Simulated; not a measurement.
Below is the output of a Python script on the Python package of the program (0.2.0) that makes harmonic frequencies at the relaxed geometry of CH4FOSi, SMILES [CH2][SiH](O)F. Write a script that gives it. Use (for the species named): PBE, cc-pVDZ basis, multiplicity 2.

```tsv
atom	x (Å)	y (Å)	z (Å)
C	-1.1778	0.4352	0.1956
Si	0.2816	-0.2889	-0.4142
O	1.1649	-0.8849	0.8144
F	1.2396	0.8668	-1.1115
H	-1.4993	1.4513	-0.1988
H	-1.8437	-0.0308	0.8947
H	0.0207	-1.3563	-1.3832
H	1.9062	-0.2496	1.1472
```

```console
$ python freq_ch4fosi.py
INFO:run:pair        before    after (A)
C0-Si1       1.7395   1.8526
C0-H4        1.1364   1.1034
C0-H5        1.0721   1.1038
Si1-O2       1.6263   1.6913
Si1-F3       1.6552   1.6634
Si1-H6       1.4651   1.4986
O2-H7        1.0314   0.9770
INFO:run:mode  1      98.6 1/cm    12.23 meV
INFO:run:mode  2     207.8 1/cm    25.76 meV
INFO:run:mode  3     249.6 1/cm    30.94 meV
INFO:run:mode  4     309.0 1/cm    38.31 meV
INFO:run:mode  5     325.4 1/cm    40.34 meV
INFO:run:mode  6     550.7 1/cm    68.28 meV
INFO:run:mode  7     656.0 1/cm    81.33 meV
INFO:run:mode  8     713.4 1/cm    88.45 meV
INFO:run:mode  9     753.0 1/cm    93.36 meV
INFO:run:mode 10     788.4 1/cm    97.75 meV
INFO:run:mode 11     843.8 1/cm   104.62 meV
INFO:run:mode 12     898.3 1/cm   111.38 meV
INFO:run:mode 13     906.0 1/cm   112.34 meV
INFO:run:mode 14    1310.1 1/cm   162.43 meV
INFO:run:mode 15    2195.8 1/cm   272.25 meV
INFO:run:mode 16    3063.3 1/cm   379.81 meV
INFO:run:mode 17    3169.1 1/cm   392.92 meV
INFO:run:mode 18    3701.3 1/cm   458.91 meV
imaginary modes: 0  zero-point energy: 1.2857 eV
INFO:run:T (K)   F_vib (eV)   S_vib (meV/K)   C_vib (meV/K)
INFO:run: 100.0      1.2824        0.1027          0.1901
INFO:run: 200.0      1.2620        0.3102          0.4321
INFO:run: 300.0      1.2201        0.5273          0.6456
INFO:run: 400.0      1.1568        0.7362          0.8049
INFO:run: 500.0      1.0734        0.9286          0.9178
```

One script that gives this output:

`freq_ch4fosi.py`
```python
"""Vibrations and zero-point energy of CH4FOSi."""

import itertools
import logging
import sys

import dft as az
from ase.data import atomic_numbers, covalent_radii
import numpy as np

logging.basicConfig(stream=sys.stdout, format="%(levelname)s:%(name)s:%(message)s")
log = logging.getLogger("run")
log.setLevel(logging.INFO)


def main() -> None:
    ch4fosi = (
        az.Crystal.molecule()
        .atom("C", (-1.1778, 0.4352, 0.1956))
        .atom("Si", (0.2816, -0.2889, -0.4142))
        .atom("O", (1.1649, -0.8849, 0.8144))
        .atom("F", (1.2396, 0.8668, -1.1115))
        .atom("H", (-1.4993, 1.4513, -0.1988))
        .atom("H", (-1.8437, -0.0308, 0.8947))
        .atom("H", (0.0207, -1.3563, -1.3832))
        .atom("H", (1.9062, -0.2496, 1.1472))
    )

    setup = (
        ch4fosi.calculation()
        .basis(gaussian="cc-pVDZ")
        .functional("PBE")
        .spin("collinear", total=1)
        .accuracy("medium")
    )
    symbols = [site.symbol for site in ch4fosi.cartesian_sites]
    start = np.array([site.position_ang for site in ch4fosi.cartesian_sites], dtype=float)
    report = setup.relax(force_tolerance=0.003).run(threads=1).report
    end = np.array(report["positions_ang"])

    # pairs closer than 1.2 times the sum of covalent radii, before or after
    radius = [covalent_radii[atomic_numbers[s]] for s in symbols]
    span = lambda where, i, j: np.linalg.norm(where[i] - where[j])
    bonded = [(i, j) for i, j in itertools.combinations(range(len(symbols)), 2) if min(span(start, i, j), span(end, i, j)) < 1.2 * (radius[i] + radius[j])]
    log.info("pair        before    after (A)")
    for i, j in bonded:
        print(f"{symbols[i]}{i}-{symbols[j]}{j}".ljust(10), f"{span(start, i, j):8.4f} {span(end, i, j):8.4f}")

    # frequencies need a stationary point, so they are taken at the relaxed geometry
    minimum = az.Crystal.molecule()
    for symbol, place in zip(symbols, end):
        minimum = minimum.atom(symbol, place.tolist())
    vibrating = (
        minimum.calculation()
        .basis(gaussian="cc-pVDZ")
        .functional("PBE")
        .spin("collinear", total=1)
        .accuracy("medium")
        .phonons(temperatures=(100, 500, 100))
    )
    vib = vibrating.run(threads=1).report["vibrations"]
    sums = vib["harmonic_sums"]
    modes = [m["omega_inv_cm"] for m in sums["modes_at_gamma"] if m["rigid_motion"] == "no"]
    for number, w in enumerate(modes, start=1):
        log.info(f"mode {number:2d} {w:9.1f} 1/cm {w / 8065.544 * 1000:8.2f} meV")
    print("imaginary modes:", sum(w < 0 for w in modes), " zero-point energy:", round(sums["zero_point_energy_ev"], 4), "eV")
    log.info("T (K)   F_vib (eV)   S_vib (meV/K)   C_vib (meV/K)")
    for row in zip(sums["temperatures_k"], sums["vibrational_free_energy_ev"], vib["entropy_ev_per_k"], vib["heat_capacity_ev_per_k"]):
        log.info(f"{row[0]:6.1f} {row[1]:11.4f} {1000 * row[2]:13.4f} {1000 * row[3]:15.4f}")


if __name__ == "__main__":
    main()
```

These settings explore the input space; basis and method may be short of convergence. The frequencies are harmonic and unscaled, in a modest basis. Finished in 2.6 min on 1 thread of Arm Neoverse V1, on a shared host, peak memory 0.24 GiB.
